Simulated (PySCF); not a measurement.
**Tb(CH3)3: forces at shaken geometries**

How stiff is Tb(CH3)3? Its atoms are displaced at random by several amounts. The structure is generated, not taken from experiment.

The runs use PySCF 2.14.0; PBE, Tb lcecp-1-SVP with ECP54, C def2-SVP, H def2-SVP; scalar-relativistic core potentials, no spin–orbit coupling.

5 further runs of the same task are left out: 2 for a known fault of the program, 3 that didn't finish.

## 1. Starting geometry

13 atoms, charge 0, spin multiplicity 1.

Bond lengths: Tb1–C2 2.373 Å, Tb1–C6 2.373 Å, Tb1–C10 2.373 Å, C2–H3 1.116 Å, C2–H4 1.115 Å, C2–H5 1.114 Å, C6–H7 1.116 Å, C6–H8 1.115 Å, C6–H9 1.114 Å, C10–H11 1.116 Å, C10–H12 1.115 Å, C10–H13 1.114 Å. Angles: C2–Tb1–C6 104.1°, C2–Tb1–C10 104.1°, C6–Tb1–C10 104.1°, Tb1–C2–H3 115.2°, Tb1–C2–H4 109.7°, Tb1–C2–H5 111.6°, H3–C2–H4 106.3°, H3–C2–H5 106.9°, H4–C2–H5 106.7°, Tb1–C6–H7 115.2°, Tb1–C6–H8 109.7°, Tb1–C6–H9 111.6°, H7–C6–H8 106.3°, H7–C6–H9 106.9°, H8–C6–H9 106.7°, Tb1–C10–H11 115.2°, Tb1–C10–H12 109.7°, Tb1–C10–H13 111.6° and more.

Coordinates:

```xyz
13

Tb    0.0000    0.0000   -0.9334
C     2.1613   -0.0059    0.0462
H     2.9799    0.3802   -0.6062
H     2.1611    0.6333    0.9596
H     2.4612   -1.0286    0.3716
C    -1.0755    1.8747    0.0462
H    -1.8192    2.3905   -0.6062
H    -1.6290    1.5550    0.9596
H    -0.3398    2.6458    0.3716
C    -1.0858   -1.8688    0.0462
H    -1.1606   -2.7708   -0.6062
H    -0.5321   -2.1883    0.9596
H    -2.1214   -1.6172    0.3716
```

Formal oxidation states: Tb +3. Each metal's 8 4f electrons lie in its core potential, so multiplicities, spins and levels count the valence alone. An earlier session relaxed this geometry at PBE, Tb lcecp-1-SVP with ECP54, C def2-SVP, H def2-SVP (singlet, point group C3).

Its energy there is -155.920999 Eh.

## 2. Atoms moved at random, σ = 0.1 Å

Contents of run.py (the lines that set the calculation):

```python
mol = gto.M(atom='''
Tb    -0.13743     0.01822    -0.86879
C      2.20203    -0.05765     0.05976
H      3.06145     0.49217    -0.71564
H      2.27796     0.71442     1.00118
H      2.37063    -0.96876     0.39319
C     -1.16333     1.83129    -0.03000
H     -2.02006     2.23123    -0.71149
H     -1.52973     1.48690     1.03000
H     -0.33001     2.74973     0.45067
C     -1.03486    -1.90205    -0.01361
H     -1.15091    -2.81182    -0.49396
H     -0.45257    -2.14988     0.72113
H     -2.09317    -1.63379     0.55788''',
    basis={'Tb': 'lcecp-1-SVP', 'C': 'def2-SVP', 'H': 'def2-SVP'},
    ecp={'Tb': 'lcecp-1-SVP'},
    charge=0, spin=0)
mf = dft.RKS(mol, xc='PBE')
mf.grids.atom_grid = (50, 194)  # f atoms: unpruned, at least (60, 302)
mf = mf.density_fit()  # fitting sets: Tb AutoAux, C def2-universal-JKFIT, H def2-universal-JKFIT
mf.conv_tol = 1e-08; mf.max_cycle = 55
mf.kernel(dm0)  # dm0: the density of the relaxed state
```

The run is started by

```console
$ OMP_NUM_THREADS=2 python run.py
```

Output:

```text
init E= -155.752454303434
  HOMO = -0.23312608087988  LUMO = -0.125996016748179  gap/eV = 2.91516
cycle= 1 E= -155.806845914837  delta_E= -0.0544  |g|= 0.24  |ddm|= 0.709
  HOMO = -0.145442335751644  LUMO = -0.0819588273353418  gap/eV = 1.72747
cycle= 2 E= -155.765077916573  delta_E= 0.0418  |g|= 0.44  |ddm|= 0.985
  HOMO = -0.172730626012665  LUMO = -0.078641349991786  gap/eV = 2.56030
cycle= 3 E= -155.825033147259  delta_E= -0.06  |g|= 0.0811  |ddm|= 0.642
  HOMO = -0.172337461607365  LUMO = -0.08152765354785  gap/eV = 2.47106
cycle= 4 E= -155.827076380507  delta_E= -0.00204  |g|= 0.00902  |ddm|= 0.123
  HOMO = -0.173843314377544  LUMO = -0.0821123249484117  gap/eV = 2.49613
cycle= 5 E= -155.827087391745  delta_E= -1.1e-05  |g|= 0.00704  |ddm|= 0.0204
  HOMO = -0.173014626823887  LUMO = -0.0820529649067492  gap/eV = 2.47519
cycle= 6 E= -155.827100489632  delta_E= -1.31e-05  |g|= 0.00247  |ddm|= 0.0106
  HOMO = -0.173185782989327  LUMO = -0.0819687000352811  gap/eV = 2.48214
cycle= 7 E= -155.827102409271  delta_E= -1.92e-06  |g|= 0.000385  |ddm|= 0.00387
  HOMO = -0.173191345657306  LUMO = -0.0820039469373821  gap/eV = 2.48134
cycle= 8 E= -155.827102451113  delta_E= -4.18e-08  |g|= 0.000175  |ddm|= 0.000859
  HOMO = -0.173190446506677  LUMO = -0.0819975747789972  gap/eV = 2.48148
cycle= 9 E= -155.827102460486  delta_E= -9.37e-09  |g|= 4.09e-05  |ddm|= 0.000271
  HOMO = -0.173185298643688  LUMO = -0.0819912573186077  gap/eV = 2.48152
Extra cycle  E= -155.82710245955  delta_E= 9.36e-10  |g|= 6.97e-05  |ddm|= 0.000149
converged SCF energy = -155.82710245955
```

Run time: 6.9 s. Hardware: 2 threads of Arm Neoverse V2, shared host.

Read off: E = -155.827102 Eh (+2.555 eV from the relaxed state), HOMO -4.71 eV, LUMO -2.23 eV, Mulliken charge on Tb1 +0.83 e, largest force component 8.841 eV/Å. 

```csv
atom,Fx,Fy,Fz (eV/Å)
Tb1,2.078,-0.328,-0.889
C2,-0.230,8.841,-2.106
H3,-1.993,-1.935,1.873
H4,-0.268,-1.596,-1.709
H5,1.695,-5.331,1.688
C6,0.753,2.769,2.688
H7,0.959,-0.025,1.266
H8,-0.224,0.361,-1.456
H9,-2.313,-2.133,-1.852
C10,-6.075,3.911,-1.893
H11,-0.744,-2.471,-1.804
H12,4.351,-1.425,5.486
H13,2.011,-0.638,-1.290
```

## 3. Atoms moved at random, σ = 0.03 Å

Contents of run.py (the lines that set the calculation):

```python
mol = gto.M(atom='''
Tb    -0.00088    -0.00512    -0.90177
C      2.19677    -0.04815     0.05962
H      2.98054     0.38237    -0.60091
H      2.16563     0.63757     0.95609
H      2.44554    -1.05228     0.36461
C     -1.11134     1.91584     0.00658
H     -1.79483     2.36027    -0.64398
H     -1.59818     1.55897     0.92226
H     -0.36722     2.63144     0.36611
C     -1.07737    -1.83660     0.08473
H     -1.13785    -2.76232    -0.61874
H     -0.57610    -2.15895     0.99149
H     -2.12471    -1.62302     0.39421''',
    basis={'Tb': 'lcecp-1-SVP', 'C': 'def2-SVP', 'H': 'def2-SVP'},
    ecp={'Tb': 'lcecp-1-SVP'},
    charge=0, spin=0)
mf = dft.RKS(mol, xc='PBE')
mf.grids.atom_grid = (50, 194)  # f atoms: unpruned, at least (60, 302)
mf = mf.density_fit()  # fitting sets: Tb AutoAux, C def2-universal-JKFIT, H def2-universal-JKFIT
mf.conv_tol = 1e-08; mf.max_cycle = 55
mf.kernel(dm0)  # dm0: the density of the relaxed state
```

The run is started by

```console
$ OMP_NUM_THREADS=2 python run.py
```

Output:

```text
init E= -155.933980507552
  HOMO = -0.168999139065622  LUMO = -0.0779321996600064  gap/eV = 2.47806
cycle= 1 E= -155.912363415674  delta_E= 0.0216  |g|= 0.0321  |ddm|= 0.192
  HOMO = -0.174554086362507  LUMO = -0.0806899731961845  gap/eV = 2.55417
cycle= 2 E= -155.91193435881  delta_E= 0.000429  |g|= 0.0501  |ddm|= 0.13
  HOMO = -0.174361968659327  LUMO = -0.0815437452209427  gap/eV = 2.52571
cycle= 3 E= -155.912738259363  delta_E= -0.000804  |g|= 0.0128  |ddm|= 0.0795
  HOMO = -0.174859560501039  LUMO = -0.0815849512041336  gap/eV = 2.53813
cycle= 4 E= -155.91278432305  delta_E= -4.61e-05  |g|= 0.00152  |ddm|= 0.0172
  HOMO = -0.174782821011545  LUMO = -0.0815053289606631  gap/eV = 2.53821
cycle= 5 E= -155.91278494937  delta_E= -6.26e-07  |g|= 0.000737  |ddm|= 0.00316
  HOMO = -0.17473909870387  LUMO = -0.0815290897277681  gap/eV = 2.53637
cycle= 6 E= -155.912785117656  delta_E= -1.68e-07  |g|= 0.000186  |ddm|= 0.00123
  HOMO = -0.174756592976947  LUMO = -0.081528220659111  gap/eV = 2.53687
cycle= 7 E= -155.912785128478  delta_E= -1.08e-08  |g|= 3.08e-05  |ddm|= 0.000295
  HOMO = -0.174754011499055  LUMO = -0.0815260823241868  gap/eV = 2.53686
cycle= 8 E= -155.912785128724  delta_E= -2.46e-10  |g|= 1.35e-05  |ddm|= 6.27e-05
  HOMO = -0.174755695415862  LUMO = -0.0815272772531941  gap/eV = 2.53687
Extra cycle  E= -155.912785128541  delta_E= 1.83e-10  |g|= 2.79e-05  |ddm|= 5.52e-05
converged SCF energy = -155.912785128541
```

Wall time 6.5 s (2 threads of Arm Neoverse V2, shared host).

Read off: E = -155.912785 Eh (+0.224 eV from the relaxed state), HOMO -4.76 eV, LUMO -2.22 eV, Mulliken charge on Tb1 +0.86 e, largest force component 1.990 eV/Å. 

```csv
atom,Fx,Fy,Fz (eV/Å)
Tb1,0.202,0.259,-0.102
C2,-0.816,1.590,-0.147
H3,0.145,-0.170,-0.065
H4,0.044,-0.417,-0.201
H5,0.462,-0.970,0.391
C6,1.990,-1.780,1.113
H7,-1.777,1.249,-1.439
H8,-0.543,-0.182,0.339
H9,0.415,0.614,-0.017
C10,-0.695,-0.832,-1.343
H11,0.112,0.958,0.784
H12,0.568,-0.381,0.761
H13,-0.108,0.061,-0.074
```

## 4. Atoms moved at random, σ = 0.1 Å

Contents of run.py (the lines that set the calculation):

```python
mol = gto.M(atom='''
Tb    -0.09533     0.07681    -1.03627
C      2.09211     0.02686    -0.16747
H      2.81175     0.26086    -0.47814
H      2.32619     0.56951     0.99046
H      2.46291    -1.01917     0.60153
C     -0.94863     1.86369     0.16589
H     -1.89790     2.21657    -0.46486
H     -1.68855     1.67365     0.97317
H     -0.26094     2.73839     0.31960
C     -1.21458    -1.75701    -0.06451
H     -1.17372    -2.64517    -0.72480
H     -0.33716    -2.28450     0.81765
H     -2.07616    -1.72050     0.44807''',
    basis={'Tb': 'lcecp-1-SVP', 'C': 'def2-SVP', 'H': 'def2-SVP'},
    ecp={'Tb': 'lcecp-1-SVP'},
    charge=0, spin=0)
mf = dft.RKS(mol, xc='PBE')
mf.grids.atom_grid = (50, 194)  # f atoms: unpruned, at least (60, 302)
mf = mf.density_fit()  # fitting sets: Tb AutoAux, C def2-universal-JKFIT, H def2-universal-JKFIT
mf.conv_tol = 1e-08; mf.max_cycle = 55
mf.kernel(dm0)  # dm0: the density of the relaxed state
```

The run is started by

```console
$ OMP_NUM_THREADS=2 python run.py
```

Output:

```text
init E= -155.61975369843
  HOMO = -0.270559417673828  LUMO = -0.136254888335099  gap/eV = 3.65461
cycle= 1 E= -155.70539818131  delta_E= -0.0856  |g|= 0.289  |ddm|= 0.908
  HOMO = -0.163994564792006  LUMO = -0.0896348362276687  gap/eV = 2.02343
cycle= 2 E= -155.645024928477  delta_E= 0.0604  |g|= 0.526  |ddm|= 1.21
  HOMO = -0.190956634820345  LUMO = -0.0771627854455499  gap/eV = 3.09649
cycle= 3 E= -155.731146749015  delta_E= -0.0861  |g|= 0.0887  |ddm|= 0.819
  HOMO = -0.191470337394056  LUMO = -0.0794674832907578  gap/eV = 3.04775
cycle= 4 E= -155.733768441282  delta_E= -0.00262  |g|= 0.018  |ddm|= 0.14
  HOMO = -0.192326516216775  LUMO = -0.0817550963086493  gap/eV = 3.00880
cycle= 5 E= -155.733850210228  delta_E= -8.18e-05  |g|= 0.00911  |ddm|= 0.0393
  HOMO = -0.192613346504467  LUMO = -0.081299924549139  gap/eV = 3.02899
cycle= 6 E= -155.733874545596  delta_E= -2.43e-05  |g|= 0.004  |ddm|= 0.0176
  HOMO = -0.192261457046211  LUMO = -0.0811716918739922  gap/eV = 3.02291
cycle= 7 E= -155.73387934114  delta_E= -4.8e-06  |g|= 0.000636  |ddm|= 0.00523
  HOMO = -0.192349881756495  LUMO = -0.0812244435491003  gap/eV = 3.02388
cycle= 8 E= -155.73387945902  delta_E= -1.18e-07  |g|= 0.000152  |ddm|= 0.00125
  HOMO = -0.192333436671254  LUMO = -0.0812108711496364  gap/eV = 3.02380
cycle= 9 E= -155.733879468168  delta_E= -9.15e-09  |g|= 3.07e-05  |ddm|= 0.000334
  HOMO = -0.192339236833471  LUMO = -0.0812127726902094  gap/eV = 3.02391
Extra cycle  E= -155.733879467605  delta_E= 5.63e-10  |g|= 5.32e-05  |ddm|= 0.000107
converged SCF energy = -155.733879467605
```

Run time: 6.9 s. Hardware: 2 threads of Arm Neoverse V2, shared host.

Result: E = -155.733879 Eh (+5.092 eV from the relaxed state), HOMO -5.23 eV, LUMO -2.21 eV, Mulliken charge on Tb1 +0.89 e, largest force component 20.439 eV/Å. 

```csv
atom,Fx,Fy,Fz (eV/Å)
Tb1,0.164,-0.197,0.458
C2,-17.819,-7.934,14.719
H3,20.439,6.339,-9.610
H4,-1.393,-0.384,-2.674
H5,-1.137,1.928,-2.700
C6,-2.214,0.729,-1.182
H7,1.648,-0.003,-0.147
H8,0.870,-0.198,1.049
H9,-0.512,-0.235,0.239
C10,6.679,-1.758,0.086
H11,-0.447,-0.173,-0.437
H12,-2.202,1.761,-2.085
H13,-4.075,0.124,2.284
```

## 5. The displacements side by side

| σ (Å) | energy rise (eV) | harmonic estimate −½ F·u (eV) | largest force component (eV/Å) |
| --- | --- | --- | --- |
| 0.1 | 2.555 | 2.487 | 8.84 |
| 0.03 | 0.224 | 0.227 | 1.99 |
| 0.1 | 5.092 | 5.319 | 20.44 |

Every displacement raises the energy. For a harmonic well the rise equals −½ F·u; the two differ by at most 4 % here (a move with σ = 0.1 Å), from anharmonicity, the grid and the small forces left at the relaxed point. The bases are small and lack diffuse functions. Spin–orbit coupling is left out.
